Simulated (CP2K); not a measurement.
**B2O2 (diboron dioxide) at PM3**

What is the vertical singlet–triplet gap of B2O2 (diboron dioxide) at PM3? 

Program for the calculation: CP2K 2026.2.

2 further runs of the same task are left out: 2 set aside as unsound or not needed.

### Step 1. The structure to begin with

B2O2 has 4 atoms, charge 0, and is taken as a singlet. As SMILES, `O=BB=O`. Geometry: relaxed at PBE0-D4/def2-TZVP.

Bond lengths: O1–B2 1.197 Å, B2–B3 1.640 Å, B3–O4 1.197 Å. Angles: O1–B2–B3 180.0°, B2–B3–O4 180.0°.

### Step 2. The energy at PM3

Input file molecule.pdb:

```
HETATM    1 O    MOL A   1      -0.743   0.460   1.818  1.00  0.00           O
HETATM    2 B    MOL A   1      -0.302   0.187   0.739  1.00  0.00           B
HETATM    3 B    MOL A   1       0.302  -0.187  -0.739  1.00  0.00           B
HETATM    4 O    MOL A   1       0.743  -0.460  -1.818  1.00  0.00           O
END
```

Input file mol.inp:

```
&GLOBAL
  PROJECT_NAME mol
  RUN_TYPE ENERGY
  PRINT_LEVEL MEDIUM
&END

&FORCE_EVAL
  METHOD QUICKSTEP
  &DFT
    # Quickstep
    &QS
      METHOD PM3
      EPS_DEFAULT 1.0E-10
      &SE
        &COULOMB
          CUTOFF [angstrom] 50
          RC_RANGE [angstrom] 0
        &END
        &EXCHANGE
          CUTOFF [angstrom] 50
          RC_RANGE [angstrom] 0
        &END
      &END
    &END
    # cluster boundary conditions
    &POISSON
      PERIODIC NONE
      POISSON_SOLVER ANALYTIC
    &END
    &SCF
      SCF_GUESS ATOMIC
      EPS_SCF 1.0E-07
      MAX_SCF 100
      ADDED_MOS 2
      &DIAGONALIZATION
        ALGORITHM STANDARD
      &END
      &MIXING
        METHOD DIRECT_P_MIXING
        ALPHA 0.4
      &END
    &END
    &PRINT
      &MOMENTS
        PERIODIC F
        REFERENCE COM
        MAX_MOMENT 1
      &END
      &MO ON
        ENERGIES T
        OCCUPATION_NUMBERS T
        NDIGITS 6
        &EACH
          QS_SCF 0
        &END
        ADD_LAST NUMERIC
      &END
      &HIRSHFELD OFF
      &END
    &END
  &END
  &SUBSYS
    # vacuum box
    &CELL
      ABC 17.5 16.9 19.6
      PERIODIC NONE
    &END
    &TOPOLOGY
      COORD_FILE_NAME molecule.pdb
      COORD_FILE_FORMAT PDB
      CONN_FILE_FORMAT OFF
      &CENTER_COORDINATES
      &END
    &END
  &END
&END
```

Launch:

```
$ OMP_NUM_THREADS=1 cp2k.psmp -i mol.inp > mol.out 2>&1
```

What it wrote:

```text
CP2K| version string:                                       CP2K version 2026.2
[...]
 GLOBAL| Method name                                                        CP2K
[...]
 GLOBAL| Run type                                                         ENERGY
[...]
                             - Atoms:                                          4
[...]
                             - Spherical basis functions:                     16
[...]
 Number of electrons:                                                         18
[...]
     1 P_Mix/Diag. 0.40E+00    0.0     0.70485794       -22.0486809992 -2.20E+01
[...]
    15 DIIS/Diag.  0.11E-06    0.0     0.00000006       -25.9419447421 -3.06E-12
  *** SCF run converged in    15 steps ***
  Core-core repulsion energy [eV]:                            670.27782582092607
  Core Hamiltonian energy [eV]:                             -1166.33751683525725
  Two-electron integral energy [eV]:                         -419.71305069490427
  Electronic energy [eV]:                                   -1376.19404218270938
  Total energy [eV]:                                         -705.91621636178343
  Atomic reference energy [eV]:                               699.83854091764522
  Heat of formation [kcal/mol]:                              -140.15453639072459
[...]
 SE_DIPOLE| Moment [Debye]          0.00000000      -0.00000000      -0.00000000
 SE_DIPOLE| Derivative [a.u.]       0.00000000       0.00000000       0.00000000
 ENERGY| Total FORCE_EVAL ( QS ) energy [hartree]            -25.941944742060606
[...]
```

Run time: 0.22 s. Hardware: 1 thread of Arm Neoverse V2, shared host.

### Step 3. The triplet

molecule.pdb is that of step 2.

mol.inp: that of step 2 with these lines changed.

```diff
@@ -1,3 +1,3 @@
 &GLOBAL
-  PROJECT_NAME mol
+  PROJECT mol
   RUN_TYPE ENERGY
@@ -5,3 +5,2 @@
 &END
-
 &FORCE_EVAL
@@ -9,3 +8,5 @@
   &DFT
-    # Quickstep
+    CHARGE 0
+    MULTIPLICITY 3
+    SPIN_POLARIZED T
     &QS
@@ -24,3 +25,2 @@
     &END
-    # cluster boundary conditions
     &POISSON
@@ -62,5 +62,4 @@
   &SUBSYS
-    # vacuum box
     &CELL
-      ABC 17.5 16.9 19.6
+      ABC [angstrom] 17.5 16.9 19.6
       PERIODIC NONE
```

Launch:

```
$ OMP_NUM_THREADS=1 cp2k.psmp -i mol.inp -o mol.out
```

What it wrote:

```text
CP2K| version string:                                       CP2K version 2026.2
[...]
 GLOBAL| Method name                                                        CP2K
[...]
 GLOBAL| Run type                                                         ENERGY
[...]
                             - Atoms:                                          4
[...]
                             - Spherical basis functions:                     16
[...]
 Number of electrons:                                                         10
[...]
     1 P_Mix/Diag. 0.40E+00    0.0     0.35242897       -22.0486809992 -2.20E+01
[...]
    19 DIIS/Diag.  0.11E-06    0.0     0.00000009       -25.7253196435 -4.94E-13
  *** SCF run converged in    19 steps ***
  Core-core repulsion energy [eV]:                            670.27782582092607
  Core Hamiltonian energy [eV]:                             -1143.09160145421652
  Two-electron integral energy [eV]:                         -454.41554403465699
  Electronic energy [eV]:                                   -1370.29937347154487
  Total energy [eV]:                                         -700.02154765061903
  Atomic reference energy [eV]:                               699.83854091764522
  Heat of formation [kcal/mol]:                                -4.22023585366852
[...]
 SE_DIPOLE| Moment [Debye]         -0.00000000       0.00000000       0.00000000
 SE_DIPOLE| Derivative [a.u.]       0.00000000       0.00000000       0.00000000
 ENERGY| Total FORCE_EVAL ( QS ) energy [hartree]            -25.725319643453421
[...]
```

It took 0.22 s on 1 thread of Arm Neoverse V2, shared host.

### Step 4. What came out

At PM3:

| quantity | value |
| --- | --- |
| singlet: total energy | -25.94194 Eh |
| singlet: dipole moment | 0.00 D |
| singlet: HOMO energy | -13.27 eV |
| singlet: LUMO energy | 0.42 eV |
| singlet: HOMO–LUMO gap | 13.69 eV |
| singlet: heat of formation | -140.2 kcal/mol |
| triplet: total energy | -25.72532 Eh |
| triplet: dipole moment | 0.00 D |
| triplet: HOMO energy (highest over α and β) | -7.52 eV |
| triplet: LUMO energy (lowest over α and β) | -5.10 eV |
| triplet: heat of formation | -4.2 kcal/mol |
| vertical energy of the triplet above the singlet | 5.895 eV |

**Reading.** At this shape the triplet lies 5.89 eV (569 kJ/mol) above the singlet.
